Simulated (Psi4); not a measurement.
# C3H10Si (trimethylsilane): HSE06/cc-pVDZ

What is the energy change on altering one bond length of C3H10Si (trimethylsilane) at HSE06/cc-pVDZ? 

Program for the calculation: Psi4 1.11.

1 further run of the same task is left out (set aside as unsound or not needed).

## Step 1: The molecule

C3H10Si: 14 atoms, total charge 0, spin state singlet. SMILES: `C[SiH](C)C`. The coordinates come from a PBE0-D4/def2-TZVP relaxation.

Bond lengths: C1–Si2 1.874 Å, Si2–C3 1.874 Å, Si2–C4 1.874 Å, C1–H5 1.093 Å, C1–H6 1.093 Å, C1–H7 1.094 Å, Si2–H8 1.494 Å, C3–H9 1.094 Å, C3–H10 1.093 Å, C3–H11 1.093 Å, C4–H12 1.093 Å, C4–H13 1.094 Å, C4–H14 1.093 Å. Some angles: C1–Si2–C3 110.3°, C1–Si2–C4 110.3°, C3–Si2–C4 110.3°, C1–Si2–H8 108.6°, C3–Si2–H8 108.6°, C4–Si2–H8 108.6°, Si2–C1–H5 111.2°, Si2–C1–H6 111.1°, Si2–C1–H7 110.9°, Si2–C3–H9 110.9°.

## Step 2: A single-point energy at HSE06/cc-pVDZ

Input file job.inp:

```
memory 1.6 GB

molecule mol {
  C     -0.956800     1.082600    -1.038400
  Si    -0.338800    -0.014600     0.348900
  C      1.239400     0.684100     1.077800
  C     -0.051300    -1.756700    -0.277600
  H     -1.888100     0.697200    -1.460900
  H     -1.145900     2.098700    -0.683100
  H     -0.221600     1.141300    -1.845900
  H     -1.379500    -0.059300     1.420400
  H      2.029000     0.733500     0.322800
  H      1.601800     0.063500     1.901200
  H      1.081800     1.694100     1.464300
  H     -0.968800    -2.184000    -0.689800
  H      0.706900    -1.767300    -1.065700
  H      0.291900    -2.413100     0.526000
  symmetry c1
}

set {
  basis                cc-pVDZ
  puream               true
  e_convergence        1e-09
  d_convergence        1e-08
  scf_type             pk
  dft_radial_points    99
  dft_spherical_points 590
}

e_tot, wfn = energy("hse06", return_wfn=True)
```

Launch:

```sh
psi4 -n 1 job.inp job.out
```

job.out:

```text
[...]
  Running in c1 symmetry.
[...]
  Nuclear repulsion =  175.332631854346999
[...]
  Multiplicity = 1
[...]
  Nalpha       = 21
  Nbeta        = 21
[...]
    Number of basis functions: 110
[...]
   @RKS iter   1:  -409.05871676418286   -1.64510e-01   9.17483e-03 DIIS/ADIIS
[...]
   @RKS iter  11:  -409.60249070566834   -5.34328e-12   9.36722e-10 DIIS
[...]
    Orbital Energies [Eh]
    ---------------------
    Doubly Occupied:
       1A    -66.231101     2A    -10.194144     3A    -10.194141
       4A    -10.194136     5A     -5.294689     6A     -3.628413
       7A     -3.628047     8A     -3.628047     9A     -0.717977
      10A     -0.681344    11A     -0.681332    12A     -0.472107
      13A     -0.413189    14A     -0.402275    15A     -0.402260
      16A     -0.384518    17A     -0.384504    18A     -0.374531
      19A     -0.298371    20A     -0.295500    21A     -0.295482
[...]
  @RKS Final Energy:  -409.60249070566834
   => Energetics <=
    Nuclear Repulsion Energy =            175.3326318543469995
    One-Electron Energy =                -909.6621145594439213
    Two-Electron Energy =                 356.2261262955236703
    DFT Exchange-Correlation Energy =     -31.4991342960951073
    Empirical Dispersion Energy =           0.0000000000000000
    VV10 Nonlocal Energy =                  0.0000000000000000
    Total Energy =                       -409.6024907056683446
[...]
 Multipole Moments:
 ------------------------------------------------------------------------------------
     Multipole            Electronic (a.u.)      Nuclear  (a.u.)        Total (a.u.)
 ------------------------------------------------------------------------------------
 L = 1.  Multiply by 2.5417464519 to convert [e a0] to [Debye]
 Dipole X            :         -0.7562285            0.9301532            0.1739247
 Dipole Y            :         -0.0326810            0.0400075            0.0073264
 Dipole Z            :          0.7789529           -0.9578712           -0.1789182
 Magnitude           :                                                    0.2496302
[...]
```

It took 68 s on 1 thread of Intel Xeon 6975P-C (Granite Rapids), shared host; peak memory 0.82 GiB.

## Step 3: The distorted shape at the same level

Input file job.in:

```
memory 1600 MB

molecule system {
  C
  Si 1 2.1546
  C 2 1.873551 1 110.33611
  C 2 1.873518 3 110.34071 1 122.18788
  H 1 1.092867 2 111.15067 4 58.89097
  H 1 1.092912 5 107.82447 2 -122.0578
  H 1 1.093627 5 107.83938 6 -116.20878
  H 2 1.494378 4 108.59178 3 -118.91119
  H 3 1.093587 2 110.88281 8 179.99727
  H 3 1.092916 9 107.84062 2 121.89132
  H 3 1.092849 10 107.82801 9 -116.21731
  H 4 1.092841 2 111.15351 8 60.07465
  H 4 1.093655 12 107.84533 2 -121.73572
  H 4 1.092895 12 107.8272 13 -116.20474
  symmetry c1
  no_reorient
  no_com
}

set basis cc-pVDZ
set reference rks
set puream true
set e_convergence 1e-09
set d_convergence 1e-08
set scf_type pk
set dft_radial_points 99
set dft_spherical_points 590

e, wfn = energy("hse06", return_wfn=True)
```

Launch:

```sh
psi4 job.in job.out -n 1
```

job.out:

```text
[...]
  Running in c1 symmetry.
[...]
  Nuclear repulsion =  169.593819240698195
[...]
  Multiplicity = 1
[...]
  Nalpha       = 21
  Nbeta        = 21
[...]
    Number of basis functions: 110
[...]
   @RKS iter   1:  -409.05881885513759   -3.48748e-01   9.02904e-03 ADIIS/DIIS
[...]
   @RKS iter  10:  -409.58666965550299   -8.02629e-11   9.67203e-09 DIIS
[...]
    Orbital Energies [Eh]
    ---------------------
    Doubly Occupied:
       1A    -66.249198     2A    -10.202467     3A    -10.199705
       4A    -10.199703     5A     -5.308908     6A     -3.642875
       7A     -3.642505     8A     -3.642221     9A     -0.713651
      10A     -0.685597    11A     -0.667786    12A     -0.474058
      13A     -0.410476    14A     -0.405879    15A     -0.393470
      16A     -0.388425    17A     -0.376387    18A     -0.373197
      19A     -0.305628    20A     -0.302742    21A     -0.273099
[...]
  @RKS Final Energy:  -409.58666965550299
   => Energetics <=
    Nuclear Repulsion Energy =            169.5938192406981955
    One-Electron Energy =                -898.0666330017999144
    Two-Electron Energy =                 350.3295338543172761
    DFT Exchange-Correlation Energy =     -31.4433897487185376
    Empirical Dispersion Energy =           0.0000000000000000
    VV10 Nonlocal Energy =                  0.0000000000000000
    Total Energy =                       -409.5866696555029876
[...]
 Multipole Moments:
 ------------------------------------------------------------------------------------
     Multipole            Electronic (a.u.)      Nuclear  (a.u.)        Total (a.u.)
 ------------------------------------------------------------------------------------
 L = 1.  Multiply by 2.5417464519 to convert [e a0] to [Debye]
 Dipole X            :          0.8829388           -1.1083672           -0.2254284
 Dipole Y            :          0.4875074           -0.6119285           -0.1244211
 Dipole Z            :          0.8293896           -0.6805038            0.1488858
 Magnitude           :                                                    0.2974316
[...]
```

It took 56 s on 1 thread of Intel Xeon 6975P-C (Granite Rapids), shared host; peak memory 0.83 GiB.

## Step 4: Outcome

At HSE06/cc-pVDZ:

```
                                                          quantity          value
                                         first shape: total energy  -409.60249 Eh
                                        first shape: dipole moment         0.63 D
                                          first shape: HOMO energy       -8.04 eV
                                          first shape: LUMO energy        1.40 eV
                                        first shape: HOMO–LUMO gap        9.44 eV
                                     distorted shape: total energy  -409.58667 Eh
                                    distorted shape: dipole moment         0.76 D
                                      distorted shape: HOMO energy       -7.43 eV
                                      distorted shape: LUMO energy        1.31 eV
                                    distorted shape: HOMO–LUMO gap        8.74 eV
energy change with the C1–Si2 bond stretched from 1.874 to 2.155 Å       0.431 eV
```

What this shows: With the C1–Si2 bond stretched from 1.874 to 2.155 Å the energy rises by 0.43 eV (41.5 kJ/mol). The first shape isn't relaxed at this level, so the change isn't measured from a minimum.
